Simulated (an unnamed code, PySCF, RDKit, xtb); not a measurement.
# Solving CH3BeSe−, step by step, part 2 of 2

Task: start from the formula CH3BeSe− (charge -1), draw up candidate structures, narrow them down in stages, and characterise the one that lies lowest at 400 K.

xtb, the unnamed code and PySCF; isolated molecules.

## Step 13: The ranking

Energies in kcal/mol from c980a; G adds the thermal terms to the CCSD(T)/def2-SVPD + MP2/def2-TZVPPD - MP2/def2-SVPD energy. The columns left of the relaxed level are at the tight-binding geometries, except for labels with r, relaxed at the screening level.

| label | SMILES | spin | r2SCAN-D4/def2-SVPD | B3LYP-D3(BJ)/def2-SVPD | HF/def2-SVPD | MP2/def2-SVPD | CCSD(T)/def2-SVPD + MP2/def2-TZVPPD - MP2/def2-SVPD | G | share at equilibrium | T1 |
| --- | --- | --- | --- | --- | --- | --- | --- | --- | --- | --- |
| c980a | [CH3][Be][Se-] | singlet | 0.0 | 0.0 | 0.0 | 0.0 | 0.0 | 0.0 | 100.0 % | 0.011 |
| c750 | [BeH-]1[CH2][Se]1 | singlet | 39.0 | 36.9 | 43.5 | 38.9 | 34.3 | 31.5 | < 0.1 % | 0.010 |
| c084ar | [BeH2-][CH]=[Se] | singlet | 76.4 | 73.5 | 81.5 | 81.3 | 73.7 | 66.3 | < 0.1 % | 0.021 |

Lowest found: c980a, `[CH3][Be][Se-]`, a singlet of point group C3v. Bond lengths: C1–Be2 1.718 Å, Be2–Se3 1.955 Å, C1–H4 1.107 Å, C1–H5 1.107 Å, C1–H6 1.107 Å. Angles: C1–Be2–Se3 180.0°, Be2–C1–H4 112.7°, Be2–C1–H5 112.7°, Be2–C1–H6 112.7°, H4–C1–H5 106.1°, H4–C1–H6 106.1°, H5–C1–H6 106.1°.

```xyz
6

C    -1.5723    0.3599   -1.4700
Be   -0.2077    0.4955   -0.4346
Se    1.3448    0.6495    0.7436
H    -2.4047   -0.2032   -1.0070
H    -1.9897    1.3438   -1.7566
H    -1.3387   -0.1618   -2.4174
```

## Step 14: Density, orbitals and dipole (PBE0/def2-TZVPD)

input.yaml reads:

```yaml
crystal:
  periodic: [false, false, false]
  atoms:
    - {symbol: C, position_ang: [-1.572293, 0.359938, -1.470009]}
    - {symbol: Be, position_ang: [-0.207692, 0.495482, -0.434611]}
    - {symbol: Se, position_ang: [1.344843, 0.649522, 0.743588]}
    - {symbol: H, position_ang: [-2.404660, -0.203194, -1.006959]}
    - {symbol: H, position_ang: [-1.989741, 1.343784, -1.756617]}
    - {symbol: H, position_ang: [-1.338739, -0.161825, -2.417415]}
basis:
  gaussian: {orbitals: def2-TZVPD}
total_charge: -1
hamiltonian: {xc: pbe0}
output: {forces: true, orbitals: {seedname: orbitals}}
```

Run with:

```console
$ dft run input.yaml --threads 1 --pin off --max-ram 2610MiB --events-out events.jsonl --progress --plain --runs-dir runs
```

Standard output, cut to the lines that bear on the results:

```text
Warning: RAYON_NUM_THREADS=1 ignored (pool sized by the plan → 1); use --threads N
Functional definition: PBE0
  name "PBE0"
[...]
937 factors; their error is unknown
[...]
mean field -66830.52302829 eV, -2455.9764219341 hartree, gradient 2.0e-5 eV, S^2 0.000000; 0 other end points of the search recorded, 0 dependent functions left out
[...]
reference -66830.52306727 eV, -2455.9764233668 hartree; 24, 24 occupied and 119, 119 virtual orbitals, 937 factors
[...]
Atom 1 at    -0.207692     0.495482    -0.434611 Å, force     0.090632     0.008947     0.068837 eV/Å
Atom 2 at     1.344843     0.649522     0.743588 Å, force    -0.040920    -0.004003    -0.031124 eV/Å
Atom 3 at    -2.404660    -0.203194    -1.006959 Å, force     0.224890     0.133441    -0.082488 eV/Å
Atom 4 at    -1.989741     1.343784    -1.756617 Å, force     0.129073    -0.224208     0.090928 eV/Å
Atom 5 at    -1.338739    -0.161825    -2.417415 Å, force    -0.021485     0.123889     0.243689 eV/Å
Dipole moment:    -0.276213    -0.027419    -0.209599 e Å
```

Wall time 4.8 s (1 thread of Arm Neoverse V1, shared host).

## Step 15: Frequencies after a tight-binding relaxation (GFN2-xTB)

start.xyz reads:

```xyz
6
c980a
C     -1.572293     0.359938    -1.470009
Be    -0.207692     0.495482    -0.434611
Se     1.344843     0.649522     0.743588
H     -2.404660    -0.203194    -1.006959
H     -1.989741     1.343784    -1.756617
H     -1.338739    -0.161825    -2.417415
```

Run with:

```console
$ xtb start.xyz --gfn 2 --ohess tight --chrg -1
```

Standard output, cut to the lines that bear on the results:

```text
[...]
         ::                     SUMMARY                     ::
         :::::::::::::::::::::::::::::::::::::::::::::::::::::
         :: total energy              -7.805081795992 Eh    ::
         :: gradient norm              0.000050976163 Eh/a0 ::
         :: HOMO-LUMO gap              5.848022497638 eV    ::
         ::.................................................::
         :: SCC energy                -7.882039771751 Eh    ::
         :: -> isotropic ES            0.070007937251 Eh    ::
         :: -> anisotropic ES          0.005360385770 Eh    ::
         :: -> anisotropic XC          0.001264821681 Eh    ::
         :: -> dispersion             -0.002166475029 Eh    ::
         :: repulsion energy           0.076957975759 Eh    ::
         :: add. restraining           0.000000000000 Eh    ::
         :: total charge              -1.000000000000 e     ::
         :::::::::::::::::::::::::::::::::::::::::::::::::::::
[...]
          | TOTAL ENERGY               -7.805081795991 Eh   |
          | TOTAL ENTHALPY             -7.762361387232 Eh   |
          | TOTAL FREE ENERGY          -7.794492255156 Eh   |
          | GRADIENT NORM               0.000051002492 Eh/α |
[...]
```

## Step 16: Electronic excitations (TD-PBE0/def2-SVPD)

An in-house driver calls PySCF's response routines at TD-PBE0/def2-SVPD; it has no typed input.

Standard output:

```text
coarse grid: 25016 points
cycle   1  E = -2455.5427369201  dE = -8.773e-01  |g| = 4.592e-01  |ddm| = 3.158e+00
cycle   2  E = -2455.5136386434  dE =  2.910e-02  |g| = 5.881e-01  |ddm| = 1.753e+00
cycle   3  E = -2455.6281907053  dE = -1.146e-01  |g| = 9.874e-02  |ddm| = 9.130e-01
cycle   4  E = -2455.6296686379  dE = -1.478e-03  |g| = 2.912e-02  |ddm| = 1.384e-01
cycle   5  E = -2455.6299427266  dE = -2.741e-04  |g| = 6.992e-03  |ddm| = 5.268e-02
cycle   6  E = -2455.6299643457  dE = -2.162e-05  |g| = 6.739e-04  |ddm| = 1.430e-02
cycle   7  E = -2455.6299645413  dE = -1.956e-07  |g| = 1.814e-04  |ddm| = 1.504e-03
final grid: 51432 points
cycle   8  E = -2455.6299645349  dE = -1.364e-08  |g| = 1.850e-04  |ddm| = 1.851e-03
cycle   9  E = -2455.6299645276  dE =  7.262e-09  |g| = 2.225e-04  |ddm| = 7.337e-04
cycle  10  E = -2455.6299645484  dE = -2.086e-08  |g| = 4.096e-05  |ddm| = 3.998e-04
cycle  11  E = -2455.6299645489  dE = -4.375e-10  |g| = 1.963e-06  |ddm| = 5.414e-05
converged SCF energy = -2455.6299645489

Static polarisability (au): isotropic 86.295, principal 76.384 76.385 106.114

Singlet excitations
state   eV       nm        f      main configurations
  1   3.6088    343.6   0.00659   H-1->L 0.95
  2   3.6088    343.6   0.00658   H->L 0.95
  3   4.1455    299.1   0.00002   H->L+2 0.48, H-1->L+1 0.33, H->L+1 0.13
  4   4.1456    299.1   0.00001   H->L+1 0.62, H-1->L+1 0.30
  5   4.1457    299.1   0.00001   H-1->L+2 0.76, H->L+2 0.14
  6   4.3632    284.2   0.09950   H->L+3 0.99
  7   4.3632    284.2   0.09950   H-1->L+3 0.99
  8   4.4114    281.1   0.03092   H->L+2 0.34, H-1->L+1 0.34, H->L+1 0.14

Triplet excitations (Tamm-Dancoff, eV): 3.5610 3.5611 3.7910
```

The roots found:

| excited state | energy (eV) | strength |
| --- | --- | --- |
| 1 | 3.609 | 0.0066 |
| 2 | 3.609 | 0.0066 |
| 3 | 4.146 | 0.0000 |
| 4 | 4.146 | 0.0000 |
| 5 | 4.146 | 0.0000 |
| 6 | 4.363 | 0.0995 |
| 7 | 4.363 | 0.0995 |
| 8 | 4.411 | 0.0309 |

## Step 17: NMR shieldings (GIAO PBE0/pcSseg-1)

An in-house driver calls PySCF's response routines at GIAO PBE0/pcSseg-1; it has no typed input.

Standard output:

```text
coarse grid: 25016 points
cycle   1  E = -2455.6081035563  dE = -9.904e-01  |g| = 7.291e-01  |ddm| = 2.268e+00
cycle   2  E = -2455.6210687936  dE = -1.297e-02  |g| = 4.649e-01  |ddm| = 1.274e+00
cycle   3  E = -2455.6778309983  dE = -5.676e-02  |g| = 2.057e-01  |ddm| = 7.378e-01
cycle   4  E = -2455.6872645718  dE = -9.434e-03  |g| = 3.253e-02  |ddm| = 2.024e-01
cycle   5  E = -2455.6873773585  dE = -1.128e-04  |g| = 1.323e-02  |ddm| = 4.084e-02
cycle   6  E = -2455.6874391848  dE = -6.183e-05  |g| = 1.181e-03  |ddm| = 1.862e-02
cycle   7  E = -2455.6874397001  dE = -5.153e-07  |g| = 1.101e-04  |ddm| = 1.832e-03
final grid: 51432 points
cycle   8  E = -2455.6874431573  dE = -1.468e-08  |g| = 1.191e-04  |ddm| = 4.900e-04
cycle   9  E = -2455.6874431511  dE =  6.228e-09  |g| = 1.901e-04  |ddm| = 3.761e-04
cycle  10  E = -2455.6874431623  dE = -1.117e-08  |g| = 1.172e-05  |ddm| = 2.254e-04
cycle  11  E = -2455.6874431623  dE = -4.638e-11  |g| = 3.393e-06  |ddm| = 1.240e-05
converged SCF energy = -2455.6874431623

GIAO shielding tensors (ppm)
atom      isotropic    diamagn.    paramagn.     s11        s22        s33       span
  0 C      199.982     249.959     -49.977    198.495    200.725    200.726      2.231
  1 Be      84.039     146.919     -62.880     41.098     41.099    169.920    128.822
  2 Se    2267.690    3007.271    -739.581   1917.076   1917.119   2968.875   1051.799
  3 H       32.897      30.675       2.222     28.982     30.279     39.429     10.447
  4 H       32.897      29.987       2.910     28.982     30.278     39.430     10.448
  5 H       32.897      30.393       2.504     28.982     30.279     39.430     10.448
```

Isotropic shieldings, averaged over atoms that the bond graph makes equivalent (absolute, not shifts; non-relativistic, which misses 10 ppm and more beside bromine and heavier atoms):

```
     atoms  shielding (ppm)
        C1            200.0
       Be2             84.0
       Se3           2267.7
H4, H5, H6            32.90
```

## Step 18: One electron fewer at the same geometry (PBE0/def2-TZVPD)

input.yaml reads:

```yaml
basis:
  gaussian:
    orbitals: def2-TZVPD
crystal:
  periodic: [false, false, false]
  atoms:
    - symbol: C
      position_ang: [-1.572293, 0.359938, -1.470009]
    - symbol: Be
      position_ang: [-0.207692, 0.495482, -0.434611]
    - symbol: Se
      position_ang: [1.344843, 0.649522, 0.743588]
    - symbol: H
      position_ang: [-2.404660, -0.203194, -1.006959]
    - symbol: H
      position_ang: [-1.989741, 1.343784, -1.756617]
    - symbol: H
      position_ang: [-1.338739, -0.161825, -2.417415]
magnetization:
  spin_polarized: true
  initial_magnetization: 1
hamiltonian:
  xc: {name: PBE0}
```

Run with:

```console
$ dft run input.yaml --threads 1 --pin off --max-ram 2610MiB --events-out events.jsonl --progress --plain --runs-dir runs
```

Standard output, cut to the lines that bear on the results:

```text
Warning: RAYON_NUM_THREADS=1 ignored (pool sized by the plan → 1); use --threads N
[... 2 set-up lines as earlier in the session ...]
[...]
937 factors; their error is unknown
[...]
mean field -66827.69184747 eV, -2455.8723779582 hartree, gradient 6.7e-7 eV, S^2 0.753619; 2 other end points of the search recorded, 0 dependent functions left out
reference -66827.69188958 eV, -2455.8723795056 hartree; 24, 23 occupied and 119, 120 virtual orbitals, 937 factors
Total energy: -66827.69188958 eV, -2455.8723795056 hartree
```

Wall time 2.5 min (1 thread of Arm Neoverse V1, shared host); peak memory 0.49 GiB.

Difference from the parent: 2.83 eV.

## Step 19: The triplet at the same geometry (PBE0/def2-TZVPD)

input.yaml reads:

```yaml
crystal:
  periodic: [false, false, false]
  atoms:
    - {symbol: C, position_ang: [-1.572293, 0.359938, -1.470009]}
    - {symbol: Be, position_ang: [-0.207692, 0.495482, -0.434611]}
    - {symbol: Se, position_ang: [1.344843, 0.649522, 0.743588]}
    - {symbol: H, position_ang: [-2.404660, -0.203194, -1.006959]}
    - {symbol: H, position_ang: [-1.989741, 1.343784, -1.756617]}
    - {symbol: H, position_ang: [-1.338739, -0.161825, -2.417415]}
basis:
  gaussian:
    orbitals: def2-TZVPD
magnetization:
  spin_polarized: true
  initial_magnetization: 2
total_charge: -1
hamiltonian:
  xc: pbe0
```

Run with:

```console
$ dft run input.yaml --threads 1 --pin off --max-ram 2610MiB --events-out events.jsonl --progress --plain --runs-dir runs
```

Standard output, cut to the lines that bear on the results:

```text
Warning: RAYON_NUM_THREADS=1 ignored (pool sized by the plan → 1); use --threads N
[... 2 set-up lines as earlier in the session ...]
[...]
937 factors; their error is unknown
[...]
mean field -66827.08598906 eV, -2455.8501130721 hartree, gradient 9.9e-7 eV, S^2 2.003454; 9 other end points of the search recorded, 0 dependent functions left out
reference -66827.08601813 eV, -2455.8501141405 hartree; 25, 23 occupied and 118, 120 virtual orbitals, 937 factors
Total energy: -66827.08601813 eV, -2455.8501141405 hartree
```

Run time: 1.8 min. Hardware: 1 thread of Arm Neoverse V1, shared host; peak memory 0.5 GiB.

It lies 3.44 eV above the singlet.

## Step 20: Stability of the closed-shell solution (PBE0/def2-SVP)

run.py reads:

```python
from pyscf import gto, dft

molecule = gto.M(
    atom=[
    ('C', (-1.572293, 0.359938, -1.470009)),
    ('Be', (-0.207692, 0.495482, -0.434611)),
    ('Se', (1.344843, 0.649522, 0.743588)),
    ('H', (-2.404660, -0.203194, -1.006959)),
    ('H', (-1.989741, 1.343784, -1.756617)),
    ('H', (-1.338739, -0.161825, -2.417415)),
],
    charge=-1,
    max_memory=1860,
    verbose=3,
    spin=0,
    basis='def2-svp',
)

mf = dft.RKS(molecule, xc='pbe0')
mf = mf.density_fit(auxbasis='def2-universal-jkfit')
mf.max_cycle = 100
mf.grids.level = 3
mf.kernel()
if not mf.converged:
    mf = mf.newton().run(mf.mo_coeff, mf.mo_occ)

e_tot = mf.e_tot
print('E(%s) = %.9f' % ('PBE0', e_tot))
mo_i, mo_e, stable_i, stable_e = mf.stability(internal=True, external=True, return_status=True)
print('stable: internal', stable_i, 'external', stable_e)
```

Run with:

```console
$ OMP_NUM_THREADS=1 python run.py
```

Standard output:

```text
converged SCF energy = -2455.61381552089
E(PBE0) = -2455.613815521
<class 'pyscf.df.df_jk.DFRKS'> wavefunction is stable in the internal stability analysis
<class 'pyscf.df.df_jk.DFRKS'> wavefunction is stable in the real -> complex stability analysis
<class 'pyscf.df.df_jk.DFRKS'> wavefunction is stable in the RHF/RKS -> UHF/UKS stability analysis
stable: internal True external True
```

## Step 21: Results

This closing draws on all 2 parts.

```
                                                               quantity                                                                               value
                                                 lowest structure found                                                        [CH3][Be][Se-], singlet, C3v
                                                          next finalist                               [BeH-]1[CH2][Se]1, singlet, 31.5 kcal/mol higher in G
                              share at equilibrium, among the finalists                                                                             100.0 %
                                                                 funnel  30 starts, 10 minima at GFN2-xTB, 7 screening runs, 2 rescued, 3 relaxed, 3 ranked
      harmonic wavenumbers, lowest and highest (B3LYP-D3(BJ)/def2-SVPD)                                                                   240 and 3038 cm⁻¹
                                    rotational constants, same geometry                                                                  5.348, 0.0862 cm⁻¹
                                          HOMO energy (PBE0/def2-TZVPD)                                                                            -0.89 eV
                                          LUMO energy (PBE0/def2-TZVPD)                                                                             3.25 eV
HOMO–LUMO gap (to an unbound level, set by the basis) (PBE0/def2-TZVPD)                                                                             4.14 eV
                                  lowest excitation (TD-PBE0/def2-SVPD)                                                                 3.61 eV (f = 0.007)
                    lowest triplet excitation, same level, Tamm-Dancoff                                                                             3.56 eV
                                             vertical detachment energy                                                                             2.83 eV
                                          vertical triplet less singlet                                                                            +3.44 eV
```

What this shows: `[CH3][Be][Se-]` comes out lowest. The margin of 31.5 kcal/mol over the next finalist is beyond the usual error of the last level; it says nothing of structures that weren't ranked. r2SCAN-D4/def2-SVPD, B3LYP-D3(BJ)/def2-SVPD, HF/def2-SVPD and MP2/def2-SVPD already put its bonding pattern lowest among the structures in one piece. A large T1 diagnostic among the finalists warns that one reference determinant may not suffice. It concerns: the finalist [BeH2-][CH]=[Se] (singlet). In an anion, excitations above the detachment energy lie in the continuum and hang on the basis, so they needn't be bound states. Lowest found is not proven lowest: the search is finite, and each finalist counts with one conformer. Patterns outside the rules of the enumeration were met only by chance.
